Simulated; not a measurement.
# GeOF (sextet): inputs that go wrong

1 input is run for GeOF (sextet) as typed; the log has to tell whether the result can be used and what must change.

The runs use an electronic-structure code, Gaussian basis; the settings change from run to run.

35 further runs of the same task are left out: 6 for a known fault of the program, 14 that didn't finish, 15 set aside as unsound or not needed.

### Step 1. What is computed

The geometry is a PBE0/def2-TZVP stationary point (not a proven minimum) of the parent state, kept for this charge and spin. No spin-orbit coupling is included. 

3 atoms, charge 0, spin multiplicity 6.

Atoms are counted from 1 here; the program's logs count them from 0.

Bond lengths: F1–Ge2 1.744 Å, Ge2–O3 1.873 Å. Angles: F1–Ge2–O3 115.2°.

### Step 2. Attempt 1

in.yaml

```yaml
crystal:
  periodic: [false, false, false]
  atoms:
    - {symbol: F, position_ang: [0.000000, -0.645985, 1.436381]}
    - {symbol: Ge, position_ang: [0.000000, 0.314554, -0.019243]}
    - {symbol: O, position_ang: [0.000000, -0.661055, -1.618255]}
basis:
  gaussian: {orbitals: cc-pVDZ}
magnetization: {spin_polarized: true, initial_magnetization: 6}
correlation: {method: mp2, electrons: valence}
output: {forces: true}
```

Command:

```console
dft run in.yaml --threads 1 --pin off --events-out ev --progress --plain --max-ram 2393MiB
```

The log of the run:

```text
Error: a molecule whose nuclei and cores have a total charge of 49 cannot have a net charge of 0 together with 6 unpaired electrons
```

Wall time 0.03 s (1 thread of Arm Neoverse V2, shared host).

Diagnosis: The run was refused. The number of unpaired electrons doesn't fit the electron count. Cure: make charge and initial_magnetization agree.

### Step 3. Summary

| attempt | level | ended | cause | time |
| --- | --- | --- | --- | --- |
| 1 | MP2 on UHF/cc-pVDZ | refused | the number of unpaired electrons doesn't fit the electron count | 0.03 s |

1 refused.
